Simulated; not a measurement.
# An N vacancy in rocksalt YN, 63 atoms, charge +3

How high is the barrier for this jump? The start is relaxed, a band joins it to the far end, and PBEsol and HSE06 are the levels used.

Method: density functional theory, PAW datasets, plane waves.

**1. The starting cell**

63 atoms (31 N, 32 Y); a = 9.713 Å, b = 9.713 Å, c = 9.713 Å, α = 90.00°, β = 90.00°, γ = 90.00°. All atoms were shaken off their sites by about 0.02 Å along each axis; atoms next to an added one may be pushed further to make room. Defect site 1: (0.250, 0.500, 0.500).

Plan of the steps: (2) PBEsol relaxation at the single k point (¼, ¼, ¼), on 1 × NVIDIA GB300 Max-Q with 8 threads of Arm Neoverse-V2; (3) HSE06 single point at the single k point (¼, ¼, ¼), on 1 × NVIDIA GB300 Max-Q with 8 threads of Arm Neoverse-V2; (4) PBEsol band at the single k point (¼, ¼, ¼), on 1 × NVIDIA GB300 Max-Q with 8 threads of Arm Neoverse-V2; (5) HSE06 single point at the single k point (¼, ¼, ¼), on 1 × NVIDIA GB300 Max-Q with 8 threads of Arm Neoverse-V2.

**2. Relaxing the atoms with PBEsol**

Contents of in.yaml:

```yaml
crystal:
  lattice:
    - [9.712896, 0.000000, 0.000000]
    - [0.000000, 9.712896, 0.000000]
    - [0.000000, 0.000000, 9.712896]
  atoms:
    - { symbol: N, position: [0.248614, 0.995244, 0.998034] }
    - { symbol: N, position: [0.245248, 0.000123, 0.504799] }
    - { symbol: N, position: [0.249477, 0.501523, 0.003737] }
    - { symbol: N, position: [0.751770, 0.002877, 0.999053] }
    - { symbol: N, position: [0.749127, 0.001880, 0.497795] }
    - { symbol: N, position: [0.754432, 0.498097, 0.996665] }
    - { symbol: N, position: [0.749463, 0.501319, 0.504742] }
    - { symbol: N, position: [0.000455, 0.250439, 0.001678] }
    - { symbol: N, position: [0.001414, 0.250671, 0.503753] }
    - { symbol: N, position: [0.999096, 0.751953, 0.001884] }
    - { symbol: N, position: [0.005837, 0.750341, 0.501693] }
    - { symbol: N, position: [0.502515, 0.250261, 0.000239] }
    - { symbol: N, position: [0.499704, 0.250810, 0.501661] }
    - { symbol: N, position: [0.500623, 0.746988, 0.000022] }
    - { symbol: N, position: [0.502334, 0.749891, 0.502981] }
    - { symbol: N, position: [0.998366, 0.002672, 0.250204] }
    - { symbol: N, position: [0.004135, 0.001996, 0.748819] }
    - { symbol: N, position: [0.998981, 0.505535, 0.253410] }
    - { symbol: N, position: [0.994313, 0.495928, 0.752147] }
    - { symbol: N, position: [0.497428, 0.999948, 0.250784] }
    - { symbol: N, position: [0.498902, 0.998898, 0.751139] }
    - { symbol: N, position: [0.498520, 0.499313, 0.251460] }
    - { symbol: N, position: [0.501356, 0.503404, 0.751665] }
    - { symbol: N, position: [0.253451, 0.251908, 0.253340] }
    - { symbol: N, position: [0.253114, 0.251084, 0.749469] }
    - { symbol: N, position: [0.247903, 0.751233, 0.246357] }
    - { symbol: N, position: [0.252627, 0.747931, 0.747171] }
    - { symbol: N, position: [0.749986, 0.250372, 0.251890] }
    - { symbol: N, position: [0.751479, 0.249873, 0.747500] }
    - { symbol: N, position: [0.750624, 0.749977, 0.249440] }
    - { symbol: N, position: [0.750602, 0.748883, 0.744826] }
    - { symbol: Y, position: [0.998863, 0.996554, 0.001146] }
    - { symbol: Y, position: [0.997485, 0.997532, 0.496302] }
    - { symbol: Y, position: [0.999509, 0.501107, 0.998119] }
    - { symbol: Y, position: [0.001227, 0.501438, 0.500212] }
    - { symbol: Y, position: [0.496301, 0.003226, 0.000129] }
    - { symbol: Y, position: [0.502329, 0.001530, 0.500337] }
    - { symbol: Y, position: [0.500385, 0.501670, 0.998897] }
    - { symbol: Y, position: [0.502687, 0.499457, 0.498029] }
    - { symbol: Y, position: [0.251475, 0.251000, 0.999285] }
    - { symbol: Y, position: [0.253619, 0.249066, 0.498056] }
    - { symbol: Y, position: [0.249627, 0.749255, 0.002873] }
    - { symbol: Y, position: [0.250483, 0.750849, 0.499600] }
    - { symbol: Y, position: [0.747577, 0.251572, 0.999811] }
    - { symbol: Y, position: [0.748172, 0.251242, 0.497087] }
    - { symbol: Y, position: [0.751422, 0.748571, 0.999914] }
    - { symbol: Y, position: [0.749925, 0.749637, 0.498953] }
    - { symbol: Y, position: [0.248042, 0.001856, 0.249095] }
    - { symbol: Y, position: [0.250672, 0.999055, 0.749083] }
    - { symbol: Y, position: [0.248871, 0.500585, 0.251904] }
    - { symbol: Y, position: [0.250614, 0.499817, 0.751484] }
    - { symbol: Y, position: [0.749492, 0.997114, 0.250854] }
    - { symbol: Y, position: [0.746691, 0.997520, 0.751274] }
    - { symbol: Y, position: [0.748990, 0.500930, 0.252726] }
    - { symbol: Y, position: [0.750603, 0.497134, 0.749783] }
    - { symbol: Y, position: [0.997455, 0.251406, 0.249403] }
    - { symbol: Y, position: [0.997215, 0.251766, 0.749718] }
    - { symbol: Y, position: [0.001566, 0.752498, 0.254703] }
    - { symbol: Y, position: [0.998299, 0.749230, 0.747858] }
    - { symbol: Y, position: [0.498297, 0.253195, 0.247198] }
    - { symbol: Y, position: [0.498925, 0.248188, 0.752374] }
    - { symbol: Y, position: [0.496833, 0.748776, 0.250012] }
    - { symbol: Y, position: [0.498782, 0.748827, 0.750603] }
  symmetry: { detect: false }
kpoints:
  mp_grid: { grid: [1, 1, 1], shift: [0.25, 0.25, 0.25] }
hamiltonian:
  xc: pbesol
total_charge: 3
scf:
  occupations: { method: fermi_dirac, width: 0.01 }
relax:
  f_tol: 0.03
  max_steps: 80
  escape_saddle: false
  adjacent_minimum: "off"
output:
  forces: true
  eigenvalues: true
  populations: true
  charged_corrections: { epsilon: 20 }
```

On the command line:

```
dft run in.yaml --threads 8 --pin off --max-ram 118750MiB --runs-dir r --events-out ev --progress --plain --backend cuda --devices 0,
```

From the report of the run (the log itself wasn't saved):

```csv
item,value
plane waves,17845
k points,1
bands,315
electrons,504
SCF iterations of the last step,6
free energy (eV),-133327.2290
E at zero smearing (eV),-133327.2290
Fermi energy (eV),11.854
largest force (eV/Å),0.008 on atom 50
monopole term (eV),0.946
```

Wall time 6.6 s (1 × NVIDIA GB300 Max-Q with 8 threads of Arm Neoverse-V2, shared host); peak host memory 1.9 GiB.

Step by step:

```csv
accepted step,energy change (eV),largest force component (eV/Å),SCF cycles
1,0.000,2.364,15
2,-1.690,0.874,6
3,-1.938,0.034,6
4,-1.938,0.034,6
5,-1.939,0.006,6
```

Largest shifts, less the median shift:

```csv
atom,shift (Å),dx,dy,dz
Y50,0.193,0.010,-0.003,-0.193
Y35,0.189,-0.189,-0.011,-0.001
Y41,0.169,-0.037,-0.164,0.021
Y43,0.167,-0.011,0.166,0.001
Y51,0.159,-0.012,0.000,0.158
Y39,0.145,0.144,0.004,0.016
N19,0.104,0.082,0.040,-0.051
N26,0.079,0.017,-0.041,0.065
```

Distances from the vacant site:

```csv
atom,before (Å),after (Å),own shift (Å)
Y50,2.410,2.600,0.190
Y41,2.438,2.600,0.168
Y39,2.454,2.601,0.148
Y35,2.416,2.603,0.187
Y43,2.436,2.604,0.168
Y51,2.443,2.604,0.162
N24,3.398,3.383,0.038
N18,3.418,3.385,0.066
```

At the single k point (¼, ¼, ¼) the filled levels end at 11.578 eV and the empty ones begin at 12.123 eV, a spacing of 0.55 eV. This point lies off Γ, so the spacing can exceed the gap by much.

**3. HSE06 single point**

Contents of in.yaml:

```yaml
crystal:
  lattice:
    - [9.712896, 0.000000, 0.000000]
    - [0.000000, 9.712896, 0.000000]
    - [0.000000, 0.000000, 9.712896]
  atoms:
    - { symbol: N, position: [0.249927, 0.000195, 0.000238] }
    - { symbol: N, position: [0.249873, 0.000174, 0.500245] }
    - { symbol: N, position: [0.249900, 0.500177, 0.000211] }
    - { symbol: N, position: [0.749939, 0.000239, 0.000255] }
    - { symbol: N, position: [0.749933, 0.000223, 0.500262] }
    - { symbol: N, position: [0.749900, 0.500221, 0.000244] }
    - { symbol: N, position: [0.749894, 0.500188, 0.500213] }
    - { symbol: N, position: [0.000863, 0.251158, 0.000347] }
    - { symbol: N, position: [0.003376, 0.253693, 0.500325] }
    - { symbol: N, position: [0.000798, 0.749412, 0.000287] }
    - { symbol: N, position: [0.002985, 0.747128, 0.500276] }
    - { symbol: N, position: [0.499124, 0.251070, 0.000311] }
    - { symbol: N, position: [0.496848, 0.253291, 0.500302] }
    - { symbol: N, position: [0.499077, 0.749345, 0.000246] }
    - { symbol: N, position: [0.496472, 0.746768, 0.500221] }
    - { symbol: N, position: [0.000859, 0.000294, 0.251186] }
    - { symbol: N, position: [0.000800, 0.000213, 0.749452] }
    - { symbol: N, position: [0.003375, 0.500305, 0.253711] }
    - { symbol: N, position: [0.002992, 0.500169, 0.747215] }
    - { symbol: N, position: [0.499098, 0.000228, 0.251140] }
    - { symbol: N, position: [0.499045, 0.000174, 0.749390] }
    - { symbol: N, position: [0.496840, 0.500223, 0.253340] }
    - { symbol: N, position: [0.496476, 0.500134, 0.746806] }
    - { symbol: N, position: [0.249996, 0.253652, 0.253742] }
    - { symbol: N, position: [0.249915, 0.253253, 0.747221] }
    - { symbol: N, position: [0.249943, 0.747133, 0.253334] }
    - { symbol: N, position: [0.249873, 0.746727, 0.746795] }
    - { symbol: N, position: [0.749962, 0.251162, 0.251188] }
    - { symbol: N, position: [0.749928, 0.251075, 0.749442] }
    - { symbol: N, position: [0.749947, 0.749427, 0.251115] }
    - { symbol: N, position: [0.749927, 0.749351, 0.749360] }
    - { symbol: Y, position: [0.998189, 0.000222, 0.000217] }
    - { symbol: Y, position: [0.995767, 0.000219, 0.500189] }
    - { symbol: Y, position: [0.995769, 0.500159, 0.000229] }
    - { symbol: Y, position: [0.982016, 0.500425, 0.500459] }
    - { symbol: Y, position: [0.501596, 0.000207, 0.000179] }
    - { symbol: Y, position: [0.504042, 0.000163, 0.500214] }
    - { symbol: Y, position: [0.504018, 0.500178, 0.000180] }
    - { symbol: Y, position: [0.517776, 0.499942, 0.499977] }
    - { symbol: Y, position: [0.249841, 0.246060, 0.000222] }
    - { symbol: Y, position: [0.250118, 0.232308, 0.500468] }
    - { symbol: Y, position: [0.249884, 0.754335, 0.000181] }
    - { symbol: Y, position: [0.249651, 0.768082, 0.499978] }
    - { symbol: Y, position: [0.749924, 0.248501, 0.000227] }
    - { symbol: Y, position: [0.749932, 0.246069, 0.500194] }
    - { symbol: Y, position: [0.749868, 0.751889, 0.000203] }
    - { symbol: Y, position: [0.749854, 0.754321, 0.500230] }
    - { symbol: Y, position: [0.249868, 0.000232, 0.246074] }
    - { symbol: Y, position: [0.249890, 0.000173, 0.754337] }
    - { symbol: Y, position: [0.250109, 0.500400, 0.232333] }
    - { symbol: Y, position: [0.249630, 0.499940, 0.768100] }
    - { symbol: Y, position: [0.749906, 0.000197, 0.248512] }
    - { symbol: Y, position: [0.749877, 0.000195, 0.751928] }
    - { symbol: Y, position: [0.749930, 0.500160, 0.246087] }
    - { symbol: Y, position: [0.749851, 0.500185, 0.754353] }
    - { symbol: Y, position: [0.000033, 0.250320, 0.250373] }
    - { symbol: Y, position: [0.999907, 0.250210, 0.750113] }
    - { symbol: Y, position: [0.999886, 0.750108, 0.250204] }
    - { symbol: Y, position: [0.999961, 0.750230, 0.750224] }
    - { symbol: Y, position: [0.499820, 0.250188, 0.250192] }
    - { symbol: Y, position: [0.499903, 0.250288, 0.750216] }
    - { symbol: Y, position: [0.499881, 0.750198, 0.250275] }
    - { symbol: Y, position: [0.499753, 0.750071, 0.750090] }
  symmetry: { detect: false }
kpoints:
  mp_grid: { grid: [1, 1, 1], shift: [0.25, 0.25, 0.25] }
hamiltonian:
  xc: hse06
total_charge: 3
scf:
  occupations: { method: fermi_dirac, width: 0.01 }
output:
  forces: true
  eigenvalues: true
  populations: true
  charged_corrections: { epsilon: 20 }
  eigenstates: { kpoints: [[0.25, 0.25, 0.25]], e_range: [-6.0, 6.0], localisation: true }
```

On the command line:

```
dft run in.yaml --threads 8 --pin off --max-ram 118750MiB --runs-dir r --events-out ev --progress --plain --backend cuda --devices 0,
```

From the report of the run (the log itself wasn't saved):

```csv
item,value
plane waves,17845
k points,1
bands,315
electrons,504
SCF iterations,22
outer exchange loops,2
free energy (eV),-135284.4023
E at zero smearing (eV),-135284.4023
Fermi energy (eV),11.695
largest force (eV/Å),0.212 on atom 51
monopole term (eV),0.946
```

It took 22 s on 1 × NVIDIA GB300 Max-Q with 8 threads of Arm Neoverse-V2, shared host; peak host memory 3.4 GiB.

Top filled level 11.060 eV, lowest empty level 12.323 eV: 1.26 eV apart at the single k point (¼, ¼, ¼). This point lies off Γ, so the spacing can exceed the gap by much.

Frontier states and how far they spread:

```csv
level (eV),spin,filling,atoms sharing it,main element,its share,largest atom
-0.29,both,2.00,31.8,N,0.84,–
-0.25,both,2.00,27.4,N,0.84,–
-0.23,both,2.00,29.4,N,0.85,–
-0.23,both,2.00,29.4,N,0.85,–
-0.16,both,2.00,25.6,N,0.85,–
0.00,both,2.00,32.3,N,0.87,–
0.00,both,2.00,32.3,N,0.87,–
1.26,both,0.00,11.2,Y,0.77,Y35 (0.12)
```

The largest force by HSE06 is 0.21 eV/Å, on Y51: the geometry is not this level's minimum.

(Part 1 of 2 ends here.)
